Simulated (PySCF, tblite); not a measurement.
**IBrF₃−, a complex of two parts as drawn: infrared bands, interaction energy, NMR shifts, spin-spin couplings and core binding energies**

What infrared bands, interaction energy, NMR shifts, spin-spin couplings and core binding energies should one expect for `FI(F)F` with `[Br-]`?

Computed with tblite 0.8.0 and PySCF 2.14.0; each step states its level. No surroundings beyond the atoms listed, unless a continuum is named. Atoms count from 0, parts from 1.

1 further run of the same task is left out (for a known fault of the program).

### Step 1. The system as given

5 atoms, charge -1, multiplicity 1; geometry: rigid parts in contact. Parts: 1 = atoms 0–3, `FI(F)F`, charge 0; 2 = atom 4, `[Br-]`, charge -1.

### Step 2. Search for minima with GFN2-xTB

Job settings and geometry (Å):

```
{"job": {"kind": "dock", "xc": "GFN2-xTB", "basis": "xTB"}, "charge": -1, "multiplicity": 1, "parts": [{"atoms": "0-3", "charge": 0, "multiplicity": 1}, {"atoms": "4-4", "charge": -1, "multiplicity": 1}]}
F     -0.140669     1.094060    -0.527269
I      0.080288    -0.623201     0.300298
F     -1.885885    -0.486459     0.102850
F      1.946266     0.015601     0.124121
Br     0.159536    -3.627020     0.631979
```

Method: GFN2-xTB search for minima from random contacts, gas phase.

Run with:

```bash
> OMP_NUM_THREADS=1 python cluster_run.py task.json out
```

One launch serves the whole session: the jobs run in the order shown.

The log of the run:

```text
step      E/eV     max force
  0    -607.92552    2.694
  1    -608.08504    1.972
  2    -608.32347    0.821
  3    -608.35246    0.850
  4    -608.39513    0.865
  5    -608.43552    0.698
  6    -608.46081    0.421
  7    -608.47121    0.360
  8    -608.48387    0.426
  9    -608.50709    0.560
 10    -608.53651    0.582
 11    -608.56001    0.479
 12    -608.57189    0.391
 13    -608.58043    0.349
 14    -608.58782    0.289
 15    -608.59190    0.187
 16    -608.59400    0.127
 17    -608.59545    0.123
 18    -608.59712    0.139
 19    -608.59901    0.151
 20    -608.60095    0.145
 21    -608.60275    0.164
 22    -608.60464    0.156
 23    -608.60690    0.194
 24    -608.60961    0.232
 25    -608.61235    0.233
 26    -608.61448    0.189
 27    -608.61587    0.122
 28    -608.61652    0.059
 29    -608.61671    0.024
 30    -608.61674    0.011

distinct minima (kcal/mol above the lowest): 0.00
binding energy -65.456 kcal/mol
```

Step by step:

| step | energy from step 0 (eV) | largest force (eV/Å) |
| --- | --- | --- |
| 0 | 0.0000 | 2.6939 |
| 1 | -0.1595 | 1.9719 |
| 2 | -0.3980 | 0.8209 |
| 3 | -0.4269 | 0.8503 |
| 4 | -0.4696 | 0.8650 |
| 5 | -0.5100 | 0.6985 |
| 6 | -0.5353 | 0.4214 |
| 7 | -0.5457 | 0.3603 |
| 8 | -0.5584 | 0.4254 |
| 9 | -0.5816 | 0.5598 |
| 10 | -0.6110 | 0.5822 |
| 11 | -0.6345 | 0.4792 |
| 12 | -0.6464 | 0.3913 |
| 13 | -0.6549 | 0.3487 |
| 14 | -0.6623 | 0.2893 |
| 15 | -0.6664 | 0.1868 |
| 16 | -0.6685 | 0.1267 |
| 17 | -0.6699 | 0.1238 |
| 18 | -0.6716 | 0.1384 |
| 19 | -0.6735 | 0.1511 |
| 20 | -0.6754 | 0.1445 |
| 21 | -0.6772 | 0.1646 |
| 22 | -0.6791 | 0.1555 |
| 23 | -0.6814 | 0.1948 |
| 24 | -0.6841 | 0.2323 |
| 25 | -0.6868 | 0.2327 |
| 26 | -0.6890 | 0.1893 |
| 27 | -0.6903 | 0.1219 |
| 28 | -0.6910 | 0.0587 |
| 29 | -0.6912 | 0.0234 |
| 30 | -0.6912 | 0.0111 |

Close pairs (by a distance rule), those that changed most:

| bond | before (Å) | after (Å) | change (Å) |
| --- | --- | --- | --- |
| I1–Br4 | 3.023 | 2.630 | -0.393 |
| F0–I1 | 1.919 | 2.163 | +0.244 |
| I1–F3 | 1.980 | 2.145 | +0.165 |
| I1–F2 | 1.981 | 2.109 | +0.128 |

Bonds that formed: I1–Br4.

Contacts between the parts in the structure taken on (a selection, picked against the atoms' radii; other short pairs can be missing):

| atoms | distance (Å) | kind (by distance and angle) | angle (°) |
| --- | --- | --- | --- |
| I1···Br4 | 2.63 | bonding distance | – |

### Step 3. Harmonic vibrations: GFN2-xTB

Job settings and geometry (Å):

```
{"job": {"kind": "ir", "xc": "GFN2-xTB", "basis": "xTB"}, "charge": -1, "multiplicity": 1, "parts": [{"atoms": "0-3", "charge": 0, "multiplicity": 1}, {"atoms": "4-4", "charge": -1, "multiplicity": 1}]}
F     -0.292451     1.488288    -0.399295
I      0.051441    -0.589419     0.094972
F     -2.038090    -0.874559     0.062605
F      2.193729    -0.510853     0.167537
Br     0.244907    -3.140476     0.706160
```

Method: GFN2-xTB harmonic vibrations, gas phase.

The log of the run:

```text
mode    cm-1     km/mol
  1     -17.8      0.54
  2      76.8      0.82
  3     101.3      1.65
  4     106.9      2.45
  5     195.3     74.02
  6     198.6     22.15
  7     315.1    529.08
  8     344.9    525.15
  9     379.5    107.61
```

The strongest bands and the atoms that carry them:

| cm⁻¹ | km/mol | atoms |
| --- | --- | --- |
| 107 | 2.5 | F0 53 %, F2 19 %, F3 13 % |
| 195 | 74.0 | I1 37 %, F3 27 %, F2 25 %, F0 11 % |
| 199 | 22.1 | Br4 54 %, I1 34 % |
| 315 | 529.1 | F0 64 %, I1 16 %, F3 14 % |
| 345 | 525.1 | F2 43 %, F3 29 %, I1 26 % |
| 380 | 107.6 | F3 43 %, F2 37 %, F0 18 % |

Strongest bands of the parts alone (cm⁻¹, km/mol): part 1: 198 (37), 424 (352), 467 (57).

On forming the cluster at 298.15 K and 1 atm (harmonic, kcal/mol): zero-point energy -0.35, all enthalpy terms beyond the electronic energy -0.57, −TΔS +7.22. 1 imaginary mode is left out of these sums, so they are rough.

### Step 4. Counterpoise and decomposition: PBE0-D3(BJ)/def2-TZVP

Job settings and geometry (Å):

```
{"job": {"kind": "inter", "xc": "PBE0", "basis": "def2-TZVP", "disp": "d3bj", "pairs": false}, "charge": -1, "multiplicity": 1, "parts": [{"atoms": "0-3", "charge": 0, "multiplicity": 1}, {"atoms": "4-4", "charge": -1, "multiplicity": 1}]}
F     -0.292451     1.488288    -0.399295
I      0.051441    -0.589419     0.094972
F     -2.038090    -0.874559     0.062605
F      2.193729    -0.510853     0.167537
Br     0.244907    -3.140476     0.706160
```

With the program's defaults for keys left out, this is: PBE0-D3(BJ)/def2-TZVP interaction energy, counterpoise and uncorrected, gas phase.

The log of the run:

```text
part 1, own basis, geometry of the cluster
coarse grid: 23928 points
cycle   1  E = -594.9259656926  dE = -4.029e+01  |g| = 3.493e+00  |ddm| = 1.893e+01
cycle   2  E = -594.4506386250  dE =  4.753e-01  |g| = 4.026e+00  |ddm| = 8.459e+00
cycle   3  E = -596.8544062319  dE = -2.404e+00  |g| = 8.815e-01  |ddm| = 4.023e+00
cycle   4  E = -596.8953480633  dE = -4.094e-02  |g| = 6.124e-01  |ddm| = 8.175e-01
cycle   5  E = -596.9523308210  dE = -5.698e-02  |g| = 2.244e-01  |ddm| = 4.722e-01
cycle   6  E = -596.9608761813  dE = -8.545e-03  |g| = 4.625e-02  |ddm| = 1.371e-01
cycle   7  E = -596.9612867019  dE = -4.105e-04  |g| = 1.006e-02  |ddm| = 4.187e-02
cycle   8  E = -596.9612896685  dE = -2.967e-06  |g| = 9.503e-03  |ddm| = 1.046e-02
cycle   9  E = -596.9613056654  dE = -1.600e-05  |g| = 1.238e-03  |ddm| = 6.351e-03
cycle  10  E = -596.9613059468  dE = -2.814e-07  |g| = 2.689e-04  |ddm| = 1.056e-03
final grid: 48856 points
cycle  11  E = -596.9613841488  dE = -4.972e-07  |g| = 3.830e-04  |ddm| = 7.295e-04
cycle  12  E = -596.9613840754  dE =  7.343e-08  |g| = 7.446e-04  |ddm| = 6.353e-04
cycle  13  E = -596.9613841650  dE = -8.959e-08  |g| = 1.740e-04  |ddm| = 5.041e-04
cycle  14  E = -596.9613841699  dE = -4.875e-09  |g| = 2.669e-05  |ddm| = 1.191e-04
cycle  15  E = -596.9613841699  dE = -2.501e-11  |g| = 2.488e-05  |ddm| = 2.830e-05
converged SCF energy = -596.9613841699

part 2, own basis, geometry of the cluster
coarse grid: 7336 points
cycle   1  E = -2573.8951786081  dE = -1.199e+00  |g| = 3.138e-01  |ddm| = 7.397e-01
cycle   2  E = -2573.9139652981  dE = -1.879e-02  |g| = 2.477e-01  |ddm| = 1.035e+00
cycle   3  E = -2573.9324506200  dE = -1.849e-02  |g| = 8.409e-02  |ddm| = 4.046e-01
cycle   4  E = -2573.9328499064  dE = -3.993e-04  |g| = 3.708e-03  |ddm| = 3.327e-02
cycle   5  E = -2573.9328537993  dE = -3.893e-06  |g| = 1.361e-04  |ddm| = 5.616e-03
final grid: 13080 points
cycle   6  E = -2573.9328537099  dE = -1.060e-09  |g| = 1.469e-04  |ddm| = 3.568e-04
cycle   7  E = -2573.9328537101  dE = -2.210e-10  |g| = 1.605e-04  |ddm| = 2.712e-04
cycle   8  E = -2573.9328537133  dE = -3.151e-09  |g| = 6.104e-06  |ddm| = 1.208e-04
cycle   9  E = -2573.9328537133  dE = -1.137e-11  |g| = 9.135e-08  |ddm| = 9.674e-06
converged SCF energy = -2573.9328537133

part 1, own basis, relaxed alone
coarse grid: 23928 points
cycle   1  E = -595.3202707577  dE = -4.036e+01  |g| = 3.378e+00  |ddm| = 1.897e+01
cycle   2  E = -595.3462984055  dE = -2.603e-02  |g| = 3.445e+00  |ddm| = 8.017e+00
cycle   3  E = -596.9385422217  dE = -1.592e+00  |g| = 7.147e-01  |ddm| = 3.687e+00
cycle   4  E = -596.9837325068  dE = -4.519e-02  |g| = 4.023e-01  |ddm| = 5.419e-01
cycle   5  E = -597.0088663091  dE = -2.513e-02  |g| = 4.002e-02  |ddm| = 2.512e-01
cycle   6  E = -597.0090972478  dE = -2.309e-04  |g| = 1.500e-02  |ddm| = 3.207e-02
cycle   7  E = -597.0091247667  dE = -2.752e-05  |g| = 7.527e-03  |ddm| = 1.146e-02
cycle   8  E = -597.0091329590  dE = -8.192e-06  |g| = 1.123e-03  |ddm| = 4.172e-03
final grid: 48856 points
cycle   9  E = -597.0091366745  dE = -1.948e-07  |g| = 1.972e-03  |ddm| = 2.746e-03
cycle  10  E = -597.0091351343  dE =  1.540e-06  |g| = 3.690e-03  |ddm| = 3.581e-03
cycle  11  E = -597.0091373230  dE = -2.189e-06  |g| = 1.769e-04  |ddm| = 2.176e-03
cycle  12  E = -597.0091373268  dE = -3.767e-09  |g| = 5.780e-05  |ddm| = 1.574e-04
cycle  13  E = -597.0091373273  dE = -4.707e-10  |g| = 1.970e-05  |ddm| = 3.759e-05
converged SCF energy = -597.0091373273

part 2, own basis, relaxed alone: E = -2573.9328537133 (as before)

cluster
final grid: 61936 points
cycle   1  E = -3170.8675161660  dE = -7.078e-04  |g| = 6.834e-01  |ddm| = 1.955e+00
cycle   2  E = -3170.4224857887  dE =  4.450e-01  |g| = 1.638e+00  |ddm| = 2.128e+00
cycle   3  E = -3170.9744477219  dE = -5.520e-01  |g| = 3.733e-01  |ddm| = 1.344e+00
cycle   4  E = -3171.0101136791  dE = -3.567e-02  |g| = 8.506e-02  |ddm| = 4.403e-01
cycle   5  E = -3171.0111346291  dE = -1.021e-03  |g| = 1.820e-02  |ddm| = 6.367e-02
cycle   6  E = -3171.0111838932  dE = -4.926e-05  |g| = 1.196e-02  |ddm| = 1.986e-02
cycle   7  E = -3171.0112048525  dE = -2.096e-05  |g| = 4.123e-03  |ddm| = 9.572e-03
cycle   8  E = -3171.0112075067  dE = -2.654e-06  |g| = 1.341e-03  |ddm| = 3.331e-03
cycle   9  E = -3171.0112077469  dE = -2.402e-07  |g| = 6.207e-04  |ddm| = 1.277e-03
cycle  10  E = -3171.0112078101  dE = -6.317e-08  |g| = 1.894e-04  |ddm| = 4.548e-04
cycle  11  E = -3171.0112078154  dE = -5.299e-09  |g| = 1.029e-04  |ddm| = 2.308e-04
cycle  12  E = -3171.0112078171  dE = -1.723e-09  |g| = 1.429e-05  |ddm| = 8.220e-05
cycle  13  E = -3171.0112078172  dE = -4.047e-11  |g| = 1.614e-06  |ddm| = 1.713e-05
converged SCF energy = -3171.0112078172

part 1 in the basis of the cluster
final grid: 61936 points
cycle   1  E = -596.9620444193  dE = -6.555e-04  |g| = 2.622e-03  |ddm| = 1.369e-01
cycle   2  E = -596.9620448364  dE = -4.171e-07  |g| = 3.561e-03  |ddm| = 6.637e-03
cycle   3  E = -596.9620467996  dE = -1.963e-06  |g| = 1.100e-03  |ddm| = 2.670e-03
cycle   4  E = -596.9620469841  dE = -1.845e-07  |g| = 3.668e-04  |ddm| = 8.694e-04
cycle   5  E = -596.9620469970  dE = -1.291e-08  |g| = 2.353e-04  |ddm| = 3.519e-04
cycle   6  E = -596.9620470067  dE = -9.645e-09  |g| = 2.558e-05  |ddm| = 1.477e-04
cycle   7  E = -596.9620470067  dE = -5.230e-11  |g| = 1.820e-05  |ddm| = 2.735e-05
converged SCF energy = -596.9620470067

part 2 in the basis of the cluster
final grid: 61936 points
cycle   1  E = -2573.9344607651  dE = -1.745e-03  |g| = 8.281e-03  |ddm| = 2.159e-01
cycle   2  E = -2573.9344885011  dE = -2.774e-05  |g| = 7.362e-03  |ddm| = 2.472e-02
cycle   3  E = -2573.9344980614  dE = -9.560e-06  |g| = 1.032e-03  |ddm| = 7.099e-03
cycle   4  E = -2573.9344982541  dE = -1.927e-07  |g| = 3.219e-04  |ddm| = 1.647e-03
cycle   5  E = -2573.9344982899  dE = -3.575e-08  |g| = 3.723e-05  |ddm| = 4.579e-04
cycle   6  E = -2573.9344982903  dE = -3.993e-10  |g| = 1.108e-05  |ddm| = 5.501e-05
converged SCF energy = -2573.9344982903

Interaction energy (kcal/mol)
  counterpoise      -73.286
  uncorrected       -74.818
  dispersion part    -1.335
  deformation        30.019
  binding           -43.267

Decomposition of the uncorrected value (kcal/mol)
  electrostatic     -94.565
  Pauli             111.694
  orbital           -90.612
  dispersion         -1.335

Charge of each part in the cluster: -0.415 -0.585
```

Run time: 25 s. Hardware: 1 thread of Arm Neoverse V1, shared host; peak memory 0.6 GiB.

Contacts at this geometry (a selection, picked against the atoms' radii; other short pairs can be missing):

| atoms | distance (Å) | kind (by distance and angle) | angle (°) |
| --- | --- | --- | --- |
| I1···Br4 | 2.63 | bonding distance | – |

The decomposition goes in steps from the parts' own densities: electrostatics between them unchanged, then the rise on making their orbitals orthogonal (called Pauli here; it holds the exchange-correlation between the parts too, so it can be small or negative at long range), then orbital relaxation, then the dispersion term. Charges of the parts share the cluster's density out in proportion to the parts' own densities.

The SCF energies in the log hold no dispersion term; the tabulated energies do.

The parts:

| part | SMILES | deformation (kcal/mol) | HOMO alone (eV) | charge in the cluster (e) |
| --- | --- | --- | --- | --- |
| 1 | FI(F)F | 30.02 | -8.83 | -0.415 |
| 2 | [Br-] | 0.00 | -0.61 | -0.585 |

At this geometry I1 and Br4 of different parts are bonded (2.63 Å), so this energy is mostly that of cutting a chemical bond between strained fragments, not an intermolecular interaction.

[end of part 1 of 3]
